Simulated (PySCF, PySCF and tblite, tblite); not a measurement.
# C5H8N2O: telling isomers apart by computed NMR, part 2 of 4

PySCF and tblite. Atoms count from 0.

## Step 8: Couplings, isomer A, conformer 2: B3LYP/6-31G*+pcJ-1

What the job is given:

```
{"job": {"xc": "B3LYP", "basis": {"default": "6-31G*", "H": "pcJ-1"}, "nuclei": ["H", "F", "P", "Si", "B"], "kind": "j"}, "charge": 0, "multiplicity": 1}
C      2.091942    -0.002181     1.284436
O      0.749882    -0.312903     1.614032
C     -0.148425    -0.194882     0.632174
C     -1.540859    -0.546423     1.081835
N      0.220855     0.177768    -0.519117
C     -0.730373     0.311199    -1.592039
C     -0.040949     0.747219    -2.788961
N      0.494874     1.091493    -3.737136
H      2.668237    -0.154240     2.194151
H      2.171260     1.032115     0.944851
H      2.449669    -0.655368     0.486450
H     -1.522109    -0.826109     2.130350
H     -1.925494    -1.376144     0.489994
H     -2.204077     0.306691     0.944182
H     -1.509816     1.053671    -1.359527
H     -1.232216    -0.642959    -1.817085
```

What it wrote:

```text
coarse grid: 13600 points
cycle   1  E = -379.9873155602  dE =  1.142e+00  |g| = 7.284e-01  |ddm| = 3.861e+00
cycle   2  E = -379.7460564416  dE =  2.413e-01  |g| = 1.295e+00  |ddm| = 1.805e+00
cycle   3  E = -380.0882438756  dE = -3.422e-01  |g| = 2.672e-01  |ddm| = 1.249e+00
cycle   4  E = -380.1029529165  dE = -1.471e-02  |g| = 8.695e-02  |ddm| = 2.591e-01
cycle   5  E = -380.1044126706  dE = -1.460e-03  |g| = 2.632e-02  |ddm| = 8.436e-02
cycle   6  E = -380.1045639693  dE = -1.513e-04  |g| = 8.332e-03  |ddm| = 2.632e-02
cycle   7  E = -380.1045770294  dE = -1.306e-05  |g| = 3.492e-03  |ddm| = 9.354e-03
cycle   8  E = -380.1045794188  dE = -2.389e-06  |g| = 5.054e-04  |ddm| = 2.792e-03
final grid: 132208 points
cycle   9  E = -380.0417528035  dE = -4.337e-05  |g| = 6.998e-03  |ddm| = 2.752e-02
cycle  10  E = -380.0417439316  dE =  8.872e-06  |g| = 9.601e-03  |ddm| = 1.334e-02
cycle  11  E = -380.0417631862  dE = -1.925e-05  |g| = 2.873e-03  |ddm| = 8.736e-03
cycle  12  E = -380.0417649653  dE = -1.779e-06  |g| = 4.225e-04  |ddm| = 2.543e-03
cycle  13  E = -380.0417649908  dE = -2.549e-08  |g| = 2.504e-04  |ddm| = 4.650e-04
cycle  14  E = -380.0417650033  dE = -1.243e-08  |g| = 6.827e-05  |ddm| = 2.406e-04
cycle  15  E = -380.0417650043  dE = -1.001e-09  |g| = 1.905e-05  |ddm| = 7.427e-05
cycle  16  E = -380.0417650043  dE = -7.185e-11  |g| = 4.054e-06  |ddm| = 1.617e-05
converged SCF energy = -380.0417650043

Indirect spin-spin couplings (Hz)
  i      j    bonds     total        FC       PSO       DSO        SD
  8 H    9 H    2    -10.620    -9.977     2.029    -2.673         -
  8 H   10 H    2    -10.622    -9.978     2.029    -2.673         -
  8 H   12 H    5     -0.313     0.092     0.888    -1.293         -
  8 H   13 H    5     -0.314     0.092     0.888    -1.294         -
  8 H   14 H    6     -0.329     0.038     0.800    -1.167         -
  8 H   15 H    6     -0.328     0.039     0.800    -1.167         -
  9 H   10 H    2    -13.373   -12.933     1.790    -2.230         -
  9 H   11 H    5     -0.407    -0.023     0.822    -1.205         -
  9 H   13 H    5      0.217     0.483     0.490    -0.755         -
  9 H   14 H    6      0.715     0.842     0.262    -0.390         -
 10 H   11 H    5     -0.408    -0.024     0.823    -1.207         -
 10 H   12 H    5      0.218     0.484     0.489    -0.754         -
 10 H   15 H    6      0.713     0.841     0.263    -0.391         -
 11 H   12 H    2    -14.467   -13.992     2.079    -2.553         -
 11 H   13 H    2    -14.469   -13.995     2.078    -2.552         -
 11 H   14 H    5     -0.217     0.083     0.761    -1.061         -
 11 H   15 H    5     -0.215     0.085     0.762    -1.062         -
 12 H   13 H    2    -18.184   -17.853     2.068    -2.398         -
 12 H   14 H    5      2.531     2.420    -0.106     0.217         -
 12 H   15 H    5      1.768     1.121    -1.433     2.080         -
 13 H   14 H    5      1.768     1.121    -1.430     2.077         -
 13 H   15 H    5      2.527     2.414    -0.112     0.226         -
 14 H   15 H    2    -21.017   -20.812     1.656    -1.861         -
```

It took 20 s on 1 thread of Intel Xeon 6975P-C, shared host.

In short: HOMO -7.30 eV, LUMO 0.17 eV; dipole 4.63 D.

## Step 9: Averages, isomer A: properties at B97-2/pcSseg-1 in tetrahydrofuran

What the job is given:

```
{"job": {"study": "conf", "smiles": "CO/C(C)=N/CC#N", "search": {"seed": 9714, "n_embed": 90, "ff_keep": 18, "window": 2.5, "nmax": 5, "temps": [250, 298.15, 350], "t_ref": 298.15, "order": 0.0005}, "level": {"nmr": {"xc": "B97-2", "basis": "pcSseg-1", "solvent": "tetrahydrofuran"}, "sp": {"xc": "B3LYP", "basis": "def2-SVP", "solvent": "tetrahydrofuran"}, "j": {"xc": "B3LYP", "basis": {"default": "6-31G*", "H": "pcJ-1"}, "nuclei": ["H", "F", "P", "Si", "B"]}}, "kind": "conf"}, "charge": 0, "multiplicity": 1}
C      2.091942    -0.002181     1.284436
O      0.749882    -0.312903     1.614032
C     -0.148425    -0.194882     0.632174
C     -1.540859    -0.546423     1.081835
N      0.220855     0.177768    -0.519117
C     -0.730373     0.311199    -1.592039
C     -0.040949     0.747219    -2.788961
N      0.494874     1.091493    -3.737136
H      2.668237    -0.154240     2.194151
H      2.171260     1.032115     0.944851
H      2.449669    -0.655368     0.486450
H     -1.522109    -0.826109     2.130350
H     -1.925494    -1.376144     0.489994
H     -2.204077     0.306691     0.944182
H     -1.509816     1.053671    -1.359527
H     -1.232216    -0.642959    -1.817085
```

What it wrote:

```text
conformer  sym    E(xTB)   E(DFT)   G(298.15 K)  weight  dipole/D
    1     C1      0.000    0.289    0.740   0.2228    3.937
    2     Cs      1.721    0.000    0.000   0.7772    5.554

mean shielding (ppm) by class
class atoms           250 K   298.15 K      350 K
  0 C  0             130.54    130.538    130.537
  1 O  1            172.108     171.96    171.837
  2 C  2             15.396     15.272     15.169
  3 C  3            168.408    168.396    168.386
  4 N  4             28.106     28.154     28.194
  5 C  5            148.651     148.71    148.759
  6 C  6             61.508     61.561     61.605
  7 N  7             -7.483     -7.603     -7.701
  8 H  8,9,10        27.932     27.932     27.932
  9 H  11,12,13      29.676      29.67     29.664
 10 H  14,15         27.405     27.399     27.394
```

The search (ETKDG, MMFF94s, GFN2-xTB) embedded 90 structures, kept 2 distinct ones after the force field and 2 after xTB; 2 were carried on (window 2.5 kcal/mol at the search's own energies). Energies: B3LYP/def2-SVP in tetrahydrofuran with D3(BJ).

The conformers at 298 K:

| no. | group | mirror pair | ΔE xTB | ΔE DFT | ΔG | weight (%) | μ (D) | C0–O1–C2–N4 (°) | C2–N4–C5–C6 (°) | A, B, C (GHz) |
| --- | --- | --- | --- | --- | --- | --- | --- | --- | --- | --- |
| 1 | C1 | yes | 0.00 | 0.29 | 0.74 | 22.3 | 3.94 | 1 | 66 | 4.00, 1.25, 1.11 |
| 2 | Cs | no | 1.72 | 0.00 | 0.00 | 77.7 | 5.55 | 0 | -180 | 3.71, 1.16, 0.90 |

Energies in kcal/mol. ΔG holds xTB vibrations and rotation, symmetry numbers and mirror pairs.

Weights (%) by temperature:

| no. | 250 K | 298 K | 350 K |
| --- | --- | --- | --- |
| 2 | 80.3 | 77.7 | 75.6 |
| 1 | 19.7 | 22.3 | 24.4 |

Other ways of weighting, at the same temperature:

| scheme | 2 | 1 | mean μ (D) |
| --- | --- | --- | --- |
| DFT free energy | 78 | 22 | 5.19 |
| DFT energy, symmetry counted | 45 | 55 | 4.66 |
| DFT energy alone | 62 | 38 | 4.94 |
| xTB energy, symmetry counted | 3 | 97 | 3.98 |
| xTB free energy | 11 | 89 | 4.11 |
| lowest conformer only | 100 | 0 | 5.55 |
| equal weights | 50 | 50 | 4.75 |
| conformers found from three starts alone | 0 | 100 | 3.94 |

Shifts against references run at the same level (¹H TMS 31.80, ¹³C TMS 186.9 ppm of shielding), by class of atoms, at 298 K:

| atoms | environment | no. 2 | no. 1 | average |
| --- | --- | --- | --- | --- |
| C2 | C=N carbon | 170.6 | 175.4 | 171.7 |
| C6 | nitrile carbon | 125.8 | 123.8 | 125.4 |
| C0 | methyl carbon bonded to O | 56.4 | 56.4 | 56.4 |
| C5 | sp3 CH2 bonded to N, α to a nitrile | 38.7 | 36.5 | 38.2 |
| C3 | methyl carbon | 18.4 | 18.9 | 18.5 |
| H14, H15 | hydrogen on an sp3 CH2 bonded to N, α to a nitrile | 4.35 | 4.58 | 4.40 |
| H8, H9, H10 | hydrogen on a methyl carbon bonded to O | 3.87 | 3.88 | 3.87 |
| H11, H12, H13 | hydrogen on a methyl carbon | 2.07 | 2.33 | 2.13 |
| O1 | ether oxygen | 173.2 (σ) | 167.5 (σ) | 172.0 (σ) |
| N7 | nitrile nitrogen | -6.6 (σ) | -11.2 (σ) | -7.6 (σ) |
| N4 | imine nitrogen | 27.7 (σ) | 29.6 (σ) | 28.2 (σ) |

Couplings (Hz, B3LYP/6-31G*+pcJ-1; one pair named for each class), from conformers that hold 100 % of the weight:

| pair | bonds | no. 2 | no. 1 | average |
| --- | --- | --- | --- | --- |
| H14–H15 | 2 | -21.0 | -17.8 | -20.3 |
| H11–H12 | 2 | -15.7 | -15.9 | -15.8 |
| H8–H9 | 2 | -11.5 | -11.4 | -11.5 |

Effective distances for nuclear Overhauser effects, ⟨r⁻⁶⟩^(−1/6) over all pairs of two classes (Å): H11···H14 2.92.

## Step 10: GFN2-xTB relaxation, isomer B, conformer 1

What the job is given:

```
{"job": {"xc": "GFN2-xTB", "basis": "xTB", "kind": "relax"}, "charge": 0, "multiplicity": 1}
C     -1.387900    -1.045600    -1.181300
O     -0.781500    -0.418000    -0.054100
C      0.551900    -0.151300    -0.037500
C      1.375300    -0.590800    -1.211500
N      1.094200     0.485200     0.941300
C      0.212200     0.907700     2.031600
C     -0.455100     2.174200     1.674700
N     -0.993400     3.166600     1.412000
H     -1.248400    -0.436700    -2.075800
H     -1.012700    -2.056400    -1.315900
H     -2.472200    -1.111600    -0.980500
H      1.302300    -1.685600    -1.319000
H      1.048100    -0.092800    -2.107000
H      2.430900    -0.345800    -1.032100
H     -0.510200     0.141300     2.311100
H      0.838900     1.068700     2.932600
```

What it wrote:

```text
step      E/eV     max force
  0    -670.46176    2.087
  1    -670.46481    4.918
  2    -670.52835    1.527
  3    -670.54914    1.208
  4    -670.56735    0.286
  5    -670.57736    0.290
  6    -670.58391    0.271
  7    -670.58698    0.136
  8    -670.58873    0.125
  9    -670.59012    0.117
 10    -670.59127    0.128
 11    -670.59236    0.113
 12    -670.59336    0.090
 13    -670.59425    0.096
 14    -670.59505    0.071
 15    -670.59577    0.073
 16    -670.59640    0.072
 17    -670.59698    0.068
 18    -670.59752    0.062
 19    -670.59797    0.059
 20    -670.59825    0.036
 21    -670.59825    0.036
 22    -670.59834    0.027
 23    -670.59843    0.162
 24    -670.59854    0.104
 25    -670.59864    0.042
 26    -670.59873    0.025
 27    -670.59893    0.080
 28    -670.59902    0.060
 29    -670.59910    0.020
 30    -670.59917    0.034
 31    -670.59922    0.034
 32    -670.59927    0.022
 33    -670.59933    0.023
 34    -670.59940    0.037
 35    -670.59950    0.042
 36    -670.59960    0.034
 37    -670.59971    0.026
 38    -670.59981    0.029
 39    -670.59991    0.038
 40    -670.60001    0.030
 41    -670.60013    0.026
 42    -670.60026    0.028
 43    -670.60036    0.027
 44    -670.60042    0.019
 45    -670.60047    0.017
 46    -670.60052    0.022
 47    -670.60061    0.038
 48    -670.60074    0.055
 49    -670.60093    0.060
 50    -670.60121    0.054
 51    -670.60160    0.051
 52    -670.60210    0.059
 53    -670.60261    0.097
 54    -670.60307    0.078
 55    -670.60345    0.064
 56    -670.60369    0.141
 57    -670.60402    0.078
 58    -670.60442    0.077
 59    -670.60521    0.101
 60    -670.60561    0.069
 61    -670.60605    0.040
 62    -670.60627    0.035
 63    -670.60637    0.141
 64    -670.60654    0.046
 65    -670.60670    0.030
 66    -670.60686    0.041
 67    -670.60693    0.053
 68    -670.60704    0.028
 69    -670.60713    0.025
 70    -670.60721    0.020
 71    -670.60727    0.019
 72    -670.60731    0.019
 73    -670.60735    0.019
 74    -670.60742    0.030
 75    -670.60752    0.047
 76    -670.60765    0.050
 77    -670.60778    0.035
 78    -670.60788    0.024
 79    -670.60796    0.033
 80    -670.60806    0.052
 81    -670.60818    0.057
 82    -670.60830    0.047
 83    -670.60838    0.022
 84    -670.60843    0.020
 85    -670.60846    0.040
 86    -670.60850    0.028
 87    -670.60854    0.009
 88    -670.60855    0.010
 89    -670.60857    0.014
 90    -670.60858    0.010
 91    -670.60861    0.007
 92    -670.60862    0.008
 93    -670.60863    0.008
 94    -670.60864    0.006
 95    -670.60864    0.007
 96    -670.60865    0.008
 97    -670.60865    0.007
 98    -670.60866    0.008
 99    -670.60867    0.008
100    -670.60867    0.010
101    -670.60868    0.008
102    -670.60868    0.004
103    -670.60868    0.002
```

The energy fell by 0.147 eV, and the atoms moved 0.25 Å (root mean square).

GFN2-xTB relaxation, isomer B, conformer 2:

What the job is given:

```
{"job": {"xc": "GFN2-xTB", "basis": "xTB", "kind": "relax"}, "charge": 0, "multiplicity": 1}
C      0.112200     2.277200     0.081500
O     -0.324600     0.954800    -0.262500
C      0.329100    -0.128300     0.254300
C      1.483700     0.099000     1.161400
N     -0.051100    -1.324100    -0.034600
C     -1.203700    -1.427400    -0.951000
C     -1.475400    -2.854800    -1.172300
N     -1.716300    -3.972100    -1.359700
H     -0.551300     2.976900    -0.436400
H      0.004100     2.451300     1.162300
H      1.124200     2.452000    -0.262000
H      2.273800     0.634200     0.654800
H      1.160900     0.637400     2.072100
H      1.895600    -0.873800     1.487400
H     -2.087500    -0.943500    -0.507800
H     -0.981400    -0.949800    -1.898900
```

What it wrote:

```text
step      E/eV     max force
  0    -670.41968    2.030
  1    -670.42275    5.186
  2    -670.48727    1.802
  3    -670.50789    1.459
  4    -670.52616    0.250
  5    -670.53043    0.217
  6    -670.53569    0.226
  7    -670.53760    0.116
  8    -670.53884    0.097
  9    -670.53960    0.084
 10    -670.54015    0.078
 11    -670.54057    0.050
 12    -670.54095    0.055
 13    -670.54130    0.062
 14    -670.54169    0.057
 15    -670.54214    0.059
 16    -670.54257    0.063
 17    -670.54291    0.050
 18    -670.54317    0.041
 19    -670.54339    0.043
 20    -670.54355    0.026
 21    -670.54355    0.026
 22    -670.54361    0.028
 23    -670.54367    0.102
 24    -670.54370    0.089
 25    -670.54377    0.035
 26    -670.54382    0.022
 27    -670.54394    0.055
 28    -670.54400    0.047
 29    -670.54406    0.023
 30    -670.54413    0.038
 31    -670.54421    0.058
 32    -670.54427    0.045
 33    -670.54432    0.018
 34    -670.54437    0.024
 35    -670.54443    0.045
 36    -670.54449    0.045
 37    -670.54455    0.027
 38    -670.54462    0.022
 39    -670.54468    0.032
 40    -670.54474    0.030
 41    -670.54477    0.015
 42    -670.54480    0.017
 43    -670.54482    0.021
 44    -670.54483    0.014
 45    -670.54485    0.008
 46    -670.54486    0.013
 47    -670.54487    0.022
 48    -670.54488    0.020
 49    -670.54489    0.010
 50    -670.54489    0.005
 51    -670.54490    0.008
 52    -670.54490    0.010
 53    -670.54490    0.008
 54    -670.54490    0.005
 55    -670.54491    0.006
 56    -670.54491    0.006
 57    -670.54491    0.003
```

Relaxing gained 0.125 eV and moved the atoms by 0.05 Å on average (rms).

## Step 11: Shieldings, isomer B, conformer 1: B97-2/pcSseg-1 in tetrahydrofuran

What the job is given:

```
{"job": {"xc": "B97-2", "basis": "pcSseg-1", "solvent": "tetrahydrofuran", "kind": "nmr", "pop": false}, "charge": 0, "multiplicity": 1}
C     -1.416958    -0.883827    -1.193924
O     -0.791721    -0.308435    -0.070018
C      0.552775    -0.152417    -0.032756
C      1.403380    -0.655335    -1.154019
N      1.113200     0.407807     0.949545
C      0.317246     0.917219     2.048999
C     -0.636021     1.913507     1.614045
N     -1.366531     2.705196     1.230502
H     -1.216589    -0.309573    -2.101819
H     -1.104012    -1.921460    -1.341331
H     -2.484418    -0.855430    -0.981387
H      1.257644    -1.724831    -1.297945
H      1.151441    -0.143195    -2.081437
H      2.442130    -0.461404    -0.909036
H     -0.239207     0.109440     2.543995
H      1.010042     1.371681     2.765173
```

What it wrote:

```text
coarse grid: 13600 points
cycle   1  E = -379.7243820456  dE =  1.101e+00  |g| = 6.807e-01  |ddm| = 3.580e+00
cycle   2  E = -379.5816242504  dE =  1.428e-01  |g| = 1.086e+00  |ddm| = 1.263e+00
cycle   3  E = -379.8105874610  dE = -2.290e-01  |g| = 1.868e-01  |ddm| = 7.782e-01
cycle   4  E = -379.8172613258  dE = -6.674e-03  |g| = 7.185e-02  |ddm| = 1.518e-01
cycle   5  E = -379.8182495065  dE = -9.882e-04  |g| = 1.762e-02  |ddm| = 5.071e-02
cycle   6  E = -379.8183148591  dE = -6.535e-05  |g| = 4.855e-03  |ddm| = 1.467e-02
cycle   7  E = -379.8183192436  dE = -4.384e-06  |g| = 2.314e-03  |ddm| = 4.840e-03
final grid: 132208 points
cycle   8  E = -379.8655512334  dE = -6.917e-05  |g| = 5.407e-03  |ddm| = 3.118e-02
cycle   9  E = -379.8655441505  dE =  7.083e-06  |g| = 7.921e-03  |ddm| = 8.904e-03
cycle  10  E = -379.8655566368  dE = -1.249e-05  |g| = 1.297e-03  |ddm| = 5.715e-03
cycle  11  E = -379.8655569538  dE = -3.170e-07  |g| = 4.397e-04  |ddm| = 9.584e-04
cycle  12  E = -379.8655569854  dE = -3.162e-08  |g| = 1.796e-04  |ddm| = 3.725e-04
cycle  13  E = -379.8655569918  dE = -6.356e-09  |g| = 5.572e-05  |ddm| = 1.412e-04
cycle  14  E = -379.8655569924  dE = -6.157e-10  |g| = 1.594e-05  |ddm| = 4.409e-05
converged SCF energy = -379.8655569924

GIAO shielding tensors (ppm)
atom      isotropic    diamagn.    paramagn.     s11        s22        s33       span
  0 C      129.561     246.182    -116.621    103.300    105.347    180.036     76.736
  1 O      172.202     406.324    -234.122     -5.292    239.507    282.391    287.682
  2 C       17.160     256.847    -239.686    -68.636     38.225     81.892    150.528
  3 C      164.844     250.694     -85.850    149.274    158.256    187.002     37.728
  4 N       38.163     331.057    -292.894   -105.196     -1.215    220.901    326.096
  5 C      152.512     248.139     -95.626    136.989    147.513    173.035     36.047
  6 C       62.278     262.509    -200.232    -54.820    -49.172    290.825    345.645
  7 N       -7.523     343.288    -350.811   -157.886   -154.446    289.762    447.648
  8 H       27.720      31.000      -3.280     24.399     25.707     33.055      8.656
  9 H       27.724      30.213      -2.489     24.154     25.787     33.230      9.076
 10 H       27.501      29.907      -2.406     23.477     25.995     33.031      9.554
 11 H       29.445      29.887      -0.443     25.348     28.330     34.656      9.309
 12 H       29.386      30.493      -1.107     25.661     28.184     34.313      8.652
 13 H       29.558      29.747      -0.190     25.048     28.872     34.753      9.705
 14 H       27.663      29.325      -1.662     24.423     26.092     32.473      8.049
 15 H       27.501      26.275       1.226     22.714     26.778     33.010     10.296
```

It took 16 s on 1 thread of Intel Xeon 6975P-C, shared host.

Key values: HOMO -7.44 eV, LUMO 0.15 eV; dipole 5.70 D.

## Step 12: Single-point energy, isomer B, conformer 1: B3LYP/def2-SVP in tetrahydrofuran

The job, as its differences from that of step 11:

```diff
@@ -1,2 +1,2 @@
-{"job": {"xc": "B97-2", "basis": "pcSseg-1", "solvent": "tetrahydrofuran", "kind": "nmr", "pop": false}, "charge": 0, "multiplicity": 1}
+{"job": {"xc": "B3LYP", "basis": "def2-SVP", "solvent": "tetrahydrofuran", "kind": "sp"}, "charge": 0, "multiplicity": 1}
 C     -1.416958    -0.883827    -1.193924
```

What it wrote:

```text
coarse grid: 13600 points
cycle   1  E = -379.5862429969  dE =  1.061e+00  |g| = 7.047e-01  |ddm| = 4.346e+00
cycle   2  E = -379.4103036558  dE =  1.759e-01  |g| = 1.161e+00  |ddm| = 1.610e+00
cycle   3  E = -379.6809804148  dE = -2.707e-01  |g| = 2.001e-01  |ddm| = 9.792e-01
cycle   4  E = -379.6889692050  dE = -7.989e-03  |g| = 7.546e-02  |ddm| = 1.916e-01
cycle   5  E = -379.6900744683  dE = -1.105e-03  |g| = 1.969e-02  |ddm| = 6.294e-02
cycle   6  E = -379.6901590002  dE = -8.453e-05  |g| = 5.754e-03  |ddm| = 2.110e-02
cycle   7  E = -379.6901652943  dE = -6.294e-06  |g| = 2.744e-03  |ddm| = 7.248e-03
final grid: 132208 points
cycle   8  E = -379.7602237852  dE = -4.361e-05  |g| = 5.679e-03  |ddm| = 3.241e-02
cycle   9  E = -379.7602162426  dE =  7.543e-06  |g| = 8.142e-03  |ddm| = 1.196e-02
cycle  10  E = -379.7602310860  dE = -1.484e-05  |g| = 1.807e-03  |ddm| = 7.720e-03
cycle  11  E = -379.7602317817  dE = -6.957e-07  |g| = 2.178e-04  |ddm| = 1.563e-03
cycle  12  E = -379.7602317864  dE = -4.731e-09  |g| = 1.551e-04  |ddm| = 2.976e-04
cycle  13  E = -379.7602317911  dE = -4.734e-09  |g| = 5.658e-05  |ddm| = 1.473e-04
cycle  14  E = -379.7602317918  dE = -6.590e-10  |g| = 1.245e-05  |ddm| = 5.099e-05
converged SCF energy = -379.7602317918
```

Wall time 7.4 s (1 thread of Intel Xeon 6975P-C, shared host).

Key values: HOMO -7.23 eV, LUMO 0.18 eV; dipole 5.39 D.

(Part 2 of 4 ends here.)
